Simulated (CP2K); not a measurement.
# C2H8GaN (SMILES [CH3][Ga]([CH3])[NH2]): GFN1-xTB

Aim: the energy change on altering one bond length of C2H8GaN at GFN1-xTB, from 2 runs. 

The calculation is run with CP2K 2026.2.

1 further run of the same task is left out (set aside as unsound or not needed).

## Step 1: The system as given

C2H8GaN: 12 atoms, total charge 0, spin state singlet. SMILES: `[CH3][Ga]([CH3])[NH2]`. Geometry: relaxed at PBE0-D4/def2-TZVP.

Bond lengths: C1–Ga2 1.967 Å, Ga2–C3 1.967 Å, Ga2–N4 1.824 Å, C1–H5 1.091 Å, C1–H6 1.093 Å, C1–H7 1.093 Å, C3–H8 1.093 Å, C3–H9 1.091 Å, C3–H10 1.093 Å, N4–H11 1.006 Å, N4–H12 1.006 Å. Some angles: C1–Ga2–C3 126.1°, C1–Ga2–N4 117.0°, C3–Ga2–N4 117.0°, Ga2–C1–H5 111.8°, Ga2–C1–H6 110.6°, Ga2–C1–H7 110.6°, Ga2–C3–H8 110.6°, Ga2–C3–H9 111.7°, Ga2–C3–H10 110.6°, Ga2–N4–H11 124.2°.

## Step 2: A single-point energy at GFN1-xTB

The input, molecule.inp:

```
&GLOBAL
  PROJECT_NAME molecule
  RUN_TYPE ENERGY
  PRINT_LEVEL MEDIUM
&END GLOBAL

&FORCE_EVAL
  METHOD Quickstep
  &DFT
    &QS
      METHOD XTB
      EPS_DEFAULT 1.0E-10
      &XTB
        GFN_TYPE 1
        CHECK_ATOMIC_CHARGES F
      &END XTB
    &END QS
    &POISSON
      PERIODIC NONE
      POISSON_SOLVER ANALYTIC
    &END POISSON
    &SCF
      SCF_GUESS ATOMIC
      EPS_SCF 1.0E-06
      MAX_SCF 80
      &DIAGONALIZATION
        ALGORITHM STANDARD
      &END DIAGONALIZATION
      &MIXING
        METHOD BROYDEN_MIXING
        ALPHA 0.2
        NBUFFER 8
      &END MIXING
    &END SCF
    &PRINT
      &MOMENTS
        PERIODIC F
        REFERENCE COM
        MAX_MOMENT 1
      &END MOMENTS
      &MO ON
        ENERGIES T
        OCCUPATION_NUMBERS T
        NDIGITS 6
        &EACH
          QS_SCF 0
        &END EACH
        ADD_LAST NUMERIC
      &END MO
      &HIRSHFELD OFF
      &END HIRSHFELD
    &END PRINT
  &END DFT
  &SUBSYS
    &CELL
      ABC 12.4 12.7 11.3
      PERIODIC NONE
    &END CELL
    &COORD
      SCALED T
      C    0.44501210   0.64153150   0.43591150
      Ga   0.47870565   0.49247638   0.46521239
      C    0.60137500   0.43853150   0.55737168
      N    0.38773790   0.39520866   0.40086726
      H    0.37297177   0.65060236   0.38140708
      H    0.43189113   0.68312205   0.51936283
      H    0.51216532   0.68050787   0.39112389
      H    0.59911694   0.46890945   0.64783186
      H    0.60146371   0.35268110   0.56132743
      H    0.67761694   0.46422441   0.51834513
      H    0.32238306   0.41318504   0.35216814
      H    0.39649597   0.31687795   0.40985841
    &END COORD
  &END SUBSYS
&END FORCE_EVAL
```

Run with:

```
$ OMP_NUM_THREADS=1 cp2k.psmp molecule.inp > molecule.out
```

Log:

```text
CP2K| version string:                                       CP2K version 2026.2
[...]
 GLOBAL| Method name                                                        CP2K
[...]
 GLOBAL| Run type                                                         ENERGY
[...]
                             - Atoms:                                         12
[...]
                             - Spherical basis functions:                     37
[...]
 Number of electrons:                                                         24
[...]
     1 NoMix/Diag. 0.20E+00    0.0     0.74176976       -12.9660500229 -1.30E+01
[...]
    26 Broy./Diag. 0.20E+00    0.0     0.00000055       -13.0370043304 -1.07E-07
  *** SCF run converged in    26 steps ***
[...]
 TB_DIPOLE| Moment [Debye]         -0.04350578      -0.04586869      -0.02462027
 TB_DIPOLE| Derivative [a.u.]       0.00000000       0.00000000       0.00000000
[...]
 ENERGY| Total FORCE_EVAL ( QS ) energy [hartree]            -13.037004330429900
[...]
```

Wall time 0.28 s (1 thread of Arm Neoverse V2, shared host).

## Step 3: The distorted shape, same level

The input, molecule.inp:

```
&GLOBAL
    PROJECT molecule
    RUN_TYPE ENERGY
    PRINT_LEVEL MEDIUM
&END

&FORCE_EVAL
    METHOD QUICKSTEP
    &DFT
        &QS
            METHOD XTB
            EPS_DEFAULT 1.0E-10
            &XTB
                GFN_TYPE 1
                CHECK_ATOMIC_CHARGES F
            &END
        &END
        &POISSON
            PERIODIC NONE
            POISSON_SOLVER ANALYTIC
        &END
        &SCF
            SCF_GUESS ATOMIC
            EPS_SCF 1.0E-06
            MAX_SCF 80
            &DIAGONALIZATION
                ALGORITHM STANDARD
            &END
            &MIXING
                METHOD BROYDEN_MIXING
                ALPHA 0.2
                NBUFFER 8
            &END
        &END
        &PRINT
            &MOMENTS
                PERIODIC F
                REFERENCE COM
                MAX_MOMENT 1
            &END
            &MO ON
                ENERGIES T
                OCCUPATION_NUMBERS T
                NDIGITS 6
                &EACH
                    QS_SCF 0
                &END
                ADD_LAST NUMERIC
            &END
            &HIRSHFELD OFF
            &END
        &END
    &END
    &SUBSYS
        &CELL
            ABC 12.4 12.7 11.3
            PERIODIC NONE
        &END
        &COORD
            SCALED T
            C    0.44501210   0.63894177   0.43591150
            Ga   0.47870565   0.48988665   0.46521239
            C    0.60137500   0.43594177   0.55737168
            N    0.38773790   0.39261894   0.40086726
            H    0.37297177   0.64801264   0.38140708
            H    0.43189113   0.68053232   0.51936283
            H    0.52559315   0.68571177   0.38216832
            H    0.59911694   0.46631972   0.64783186
            H    0.60146371   0.35009138   0.56132743
            H    0.67761694   0.46163469   0.51834513
            H    0.32238306   0.41059531   0.35216814
            H    0.39649597   0.31428823   0.40985841
        &END
    &END
&END
```

Run with:

```
$ OMP_NUM_THREADS=1 cp2k.psmp molecule.inp > molecule.out
```

Log:

```text
CP2K| version string:                                       CP2K version 2026.2
[...]
 GLOBAL| Method name                                                        CP2K
[...]
 GLOBAL| Run type                                                         ENERGY
[...]
                             - Atoms:                                         12
[...]
                             - Spherical basis functions:                     37
[...]
 Number of electrons:                                                         24
[...]
     1 NoMix/Diag. 0.20E+00    0.0     0.73700764       -12.9502663252 -1.30E+01
[...]
    36 Broy./Diag. 0.20E+00    0.0     0.00000042       -13.0197245659  1.31E-06
  *** SCF run converged in    36 steps ***
[...]
 TB_DIPOLE| Moment [Debye]         -0.12295285      -0.03684353       0.00666957
 TB_DIPOLE| Derivative [a.u.]       0.00000000       0.00000000       0.00000000
[...]
 ENERGY| Total FORCE_EVAL ( QS ) energy [hartree]            -13.019724565878994
[...]
```

It took 0.28 s on 1 thread of Arm Neoverse V2, shared host.

## Step 4: Results

Level: GFN1-xTB.

```
                                                         quantity         value
                                        first shape: total energy  -13.03700 Eh
           first shape: dipole moment (from atomic charges alone)        0.07 D
                                         first shape: HOMO energy     -10.37 eV
                                   first shape: dispersion energy  -8.22 kJ/mol
                                    distorted shape: total energy  -13.01972 Eh
       distorted shape: dipole moment (from atomic charges alone)        0.13 D
                                     distorted shape: HOMO energy     -10.38 eV
                               distorted shape: dispersion energy  -8.24 kJ/mol
energy change with the C1–H7 bond stretched from 1.093 to 1.312 Å      0.470 eV
```

With the C1–H7 bond stretched from 1.093 to 1.312 Å the energy rises by 0.47 eV (10.8 kcal/mol). The first shape isn't relaxed at this level, so the change isn't measured from a minimum. The dipole (first shape) comes from point charges on the atoms alone, without atomic dipoles, so it is partial. The dipole (distorted shape) comes from point charges on the atoms alone, without atomic dipoles, so it is partial.
